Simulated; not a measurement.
# SeO2 (selenium dioxide) at 6 levels

Wanted: a comparison of 6 runs (HF/STO-3G, UHF/STO-3G, B3LYP/STO-3G, BLYP/STO-3G, HSE06/STO-3G, wB97X/STO-3G) of SeO2 (selenium dioxide). 

The results are computed with an electronic-structure code.

54 further runs of the same task are left out: 22 that didn't finish, 32 set aside as unsound or not needed.

## (1) The structure to begin with

SeO2: 3 atoms, total charge 0, spin state singlet. SMILES: `O=[Se]=O`. The Se2–O1 distance was set to 3.998 Å, away from the relaxed value. At this shape a bond of the SMILES string is far longer than usual.

Bond lengths: Se2–O3 1.599 Å.

## (2) A single-point energy at HF/STO-3G (run 1)

File job.yaml:

```yaml
crystal:
  periodic: [false, false, false]
  atoms:
    - {symbol: O, position_ang: [1.898808, -3.126835, 0.629001]}
    - {symbol: Se, position_ang: [-0.515880, -0.067700, -0.261270]}
    - {symbol: O, position_ang: [0.065880, 1.359070, 0.166440]}
basis:
  gaussian:
    orbitals: STO-3G
accuracy: high
hamiltonian:
  xc: hf
```

On the command line:

```console
$ dft run job.yaml --threads 1 --pin off --max-ram 3480MiB --events-out events.jsonl --progress --plain --runs-dir runs
```

Log:

```text
Warning: RAYON_NUM_THREADS=1 ignored (pool sized by the plan → 1); use --threads N
Functional definition: HF
  name "HF"
  exchange = exact_x
  correlation = 0
374 factors; integrals over basis functions are off by at most 2.1e-8 eV
mean field evaluation 1: about -68550.5169 eV, gradient 8.7e0 eV
mean field evaluation 2: about -68550.5533 eV, gradient 8.8e0 eV
mean field evaluation 4: about -68501.5540 eV, gradient 1.1e2 eV
mean field evaluation 8: about -68597.8586 eV, gradient 1.9e0 eV
mean field evaluation 16: about -68597.8735 eV, gradient 8.2e-7 eV
mean field evaluation 32: about -68597.8682 eV, gradient 2.3e-2 eV
mean field evaluation 64: about -68597.8654 eV, gradient 8.6e-2 eV
mean field evaluation 96: about -68597.8794 eV, gradient 6.8e-2 eV
mean field evaluation 128: about -68597.8687 eV, gradient 1.2e-2 eV
mean field evaluation 160: about -68597.8790 eV, gradient 7.1e-2 eV
mean field evaluation 192: about -68597.8384 eV, gradient 1.9e0 eV
mean field evaluation 224: about -68597.8578 eV, gradient 2.6e-2 eV
mean field evaluation 256: about -68585.7033 eV, gradient 7.9e0 eV
mean field evaluation 288: about -68597.8826 eV, gradient 1.5e-1 eV
mean field -68597.87347443 eV, -2520.9253528766 hartree, gradient 1.1e-8 eV, S^2 0.000000; 15 other end points of the search recorded, 0 dependent functions left out
reference -68597.87347443 eV, -2520.9253528766 hartree; 25, 25 occupied and 3, 3 virtual orbitals, 374 factors
Total energy: -68597.87347443 eV, -2520.9253528766 hartree
```

Run time: 1.7 s. Hardware: 1 thread of Intel Xeon Platinum 8375C at 2.90GHz (Ice Lake), shared host.

## (3) A single-point energy at UHF/STO-3G (run 2)

File job.yaml:

```yaml
crystal:
  periodic: [false, false, false]
  atoms:
    - symbol: O
      position_ang: [1.898808, -3.126835, 0.629001]
    - symbol: Se
      position_ang: [-0.515880, -0.067700, -0.261270]
    - symbol: O
      position_ang: [0.065880, 1.359070, 0.166440]
basis:
  gaussian:
    orbitals: STO-3G
magnetization:
  spin_polarized: true
  initial_magnetization: 0
hamiltonian:
  xc: hf
accuracy: high
```

On the command line:

```console
$ dft run job.yaml --threads 1 --pin off --max-ram 3480MiB --events-out events.jsonl --progress --plain --runs-dir runs
```

Log:

```text
Warning: RAYON_NUM_THREADS=1 ignored (pool sized by the plan → 1); use --threads N
[... 4 set-up lines as earlier in the session ...]
374 factors; integrals over basis functions are off by at most 2.1e-8 eV
mean field evaluation 1: about -68550.5169 eV, gradient 6.2e0 eV
mean field evaluation 2: about -68550.5533 eV, gradient 6.2e0 eV
mean field evaluation 4: about -68501.5540 eV, gradient 8.1e1 eV
mean field evaluation 8: about -68596.3711 eV, gradient 8.5e0 eV
mean field evaluation 16: about -68597.8735 eV, gradient 8.7e-6 eV
mean field evaluation 32: about -68602.0741 eV, gradient 5.5e-3 eV
mean field evaluation 64: about -68594.8918 eV, gradient 1.9e1 eV
mean field evaluation 96: about -68603.5983 eV, gradient 3.7e-1 eV
mean field evaluation 128: about -68603.7594 eV, gradient 1.2e-1 eV
mean field evaluation 160: about -68603.7572 eV, gradient 1.3e-1 eV
mean field evaluation 192: about -68603.6695 eV, gradient 1.1e0 eV
mean field evaluation 224: about -68603.6919 eV, gradient 1.6e0 eV
mean field evaluation 256: about -68603.7603 eV, gradient 2.7e-3 eV
mean field evaluation 288: about -68603.6056 eV, gradient 1.3e0 eV
mean field evaluation 320: about -68601.0760 eV, gradient 9.0e0 eV
mean field evaluation 352: about -68598.4919 eV, gradient 9.0e0 eV
mean field evaluation 384: about -68603.7605 eV, gradient 1.5e-3 eV
mean field evaluation 416: about -68601.4917 eV, gradient 1.1e0 eV
mean field evaluation 448: about -68602.0737 eV, gradient 8.3e-4 eV
mean field evaluation 480: about -68601.6668 eV, gradient 1.9e0 eV
mean field evaluation 512: about -68603.7599 eV, gradient 1.5e-2 eV
mean field -68603.76074280 eV, -2521.1417059985 hartree, gradient 2.2e-8 eV, S^2 2.005769; 12 other end points of the search recorded, 0 dependent functions left out
reference -68603.76074280 eV, -2521.1417059985 hartree; 25, 25 occupied and 3, 3 virtual orbitals, 374 factors
Total energy: -68603.76074280 eV, -2521.1417059985 hartree
```

Wall time 7.2 s (1 thread of Intel Xeon Platinum 8375C at 2.90GHz (Ice Lake), shared host); peak memory 0.11 GiB.

Runs 3 to 5 aren't shown in full; the table further down has their settings and results.

## (4) The energy at wB97X/STO-3G (run 6)

File input.yaml:

```yaml
basis:
  gaussian:
    orbitals: STO-3G
crystal:
  periodic: [false, false, false]
  atoms:
    - {symbol: O, position_ang: [1.898808, -3.126835, 0.629001]}
    - {symbol: Se, position_ang: [-0.515880, -0.067700, -0.261270]}
    - {symbol: O, position_ang: [0.065880, 1.359070, 0.166440]}
hamiltonian:
  xc: {name: wB97X}
accuracy: high
```

On the command line:

```console
$ dft run input.yaml --threads 1 --pin off --max-ram 3480MiB --events-out events.jsonl --progress --plain --runs-dir runs
```

Log:

```text
Warning: RAYON_NUM_THREADS=1 ignored (pool sized by the plan → 1); use --threads N
Functional definition: wB97X
  name "wB97X"
  parameter omega = 0.3/bohr
  parameter cx = 0.157706
  parameter cx1 = 0.726479
  parameter cx2 = 1.04760
  parameter cx3 = -5.70635
  parameter cx4 = 13.2794
  parameter css1 = -4.33879
  parameter css2 = 18.2308
  parameter css3 = -31.7430
  parameter css4 = 17.2901
  parameter cos1 = 2.37031
  parameter cos2 = -11.3995
  parameter cos3 = 6.58405
  parameter cos4 = -3.78132
  exchange = spin_sum(e_x_unif_sr(omega)*poly(b97_u_x, 1 - cx, cx1, cx2, cx3, cx4)) + cx*exact_x_sr(omega)
      + exact_x_lr(omega)
  correlation = spin_sum(e_c_pw_same_spin*poly(b97_u_same, 1, css1, css2, css3, css4))
      + integral(e_c_pw_opposite_spin*poly(b97_u_opposite, 1, cos1, cos2, cos3, cos4))
374 factors; integrals over basis functions are off by at most 2.1e-8 eV
121 factors; integrals over basis functions are off by at most 1.6e-9 eV
mean field evaluation 1: about -68604.9946 eV, gradient 1.8e1 eV
mean field evaluation 2: about -68419.9109 eV, gradient 7.3e0 eV
mean field evaluation 4: about -68517.8262 eV, gradient 1.2e2 eV
mean field evaluation 8: about -68651.4812 eV, gradient 7.1e-2 eV
mean field evaluation 16: about -68651.4787 eV, gradient 2.5e-7 eV
mean field evaluation 32: about -68651.4756 eV, gradient 5.5e-3 eV
mean field -68651.47868760 eV, -2522.8953081259 hartree, gradient 1.4e-8 eV, S^2 0.000000; 4 other end points of the search recorded, 0 dependent functions left out
reference -68651.47868655 eV, -2522.8953080873 hartree; 25, 25 occupied and 3, 3 virtual orbitals, 374 factors
Total energy: -68651.47868655 eV, -2522.8953080873 hartree
```

Run time: 30 s. Hardware: 1 thread of Intel Xeon Platinum 8375C at 2.90GHz (Ice Lake), shared host; peak memory 0.24 GiB.

## (5) All runs side by side

```
run         level   energy (Eh)  wall time
  1     HF/STO-3G  -2520.925353      1.7 s
  2    UHF/STO-3G  -2521.141706      7.2 s
  3  B3LYP/STO-3G  -2522.831504       11 s
  4   BLYP/STO-3G  -2522.750984      7.8 s
  5  HSE06/STO-3G  -2522.490182       15 s
  6  wB97X/STO-3G  -2522.895308       30 s
```

## (6) What came out

| quantity | value |
| --- | --- |
| run 6: total energy | -2522.89531 Eh |

**Reading.** Totals of different functionals can't be ranked against each other. In runs 1, 2, 3, 4, 5, 6 the basis is minimal, so the values are rough. In runs 1, 3, 4, 5, 6 a closed-shell determinant meets a far-stretched bond, which it describes badly. Spin contamination of the reference: run 2 ⟨S²⟩ = 2.01. Where it is this large, the reference is a mixture of spin states, and values that rest on it are in doubt. All runs together took 73 s, the longest 30 s.
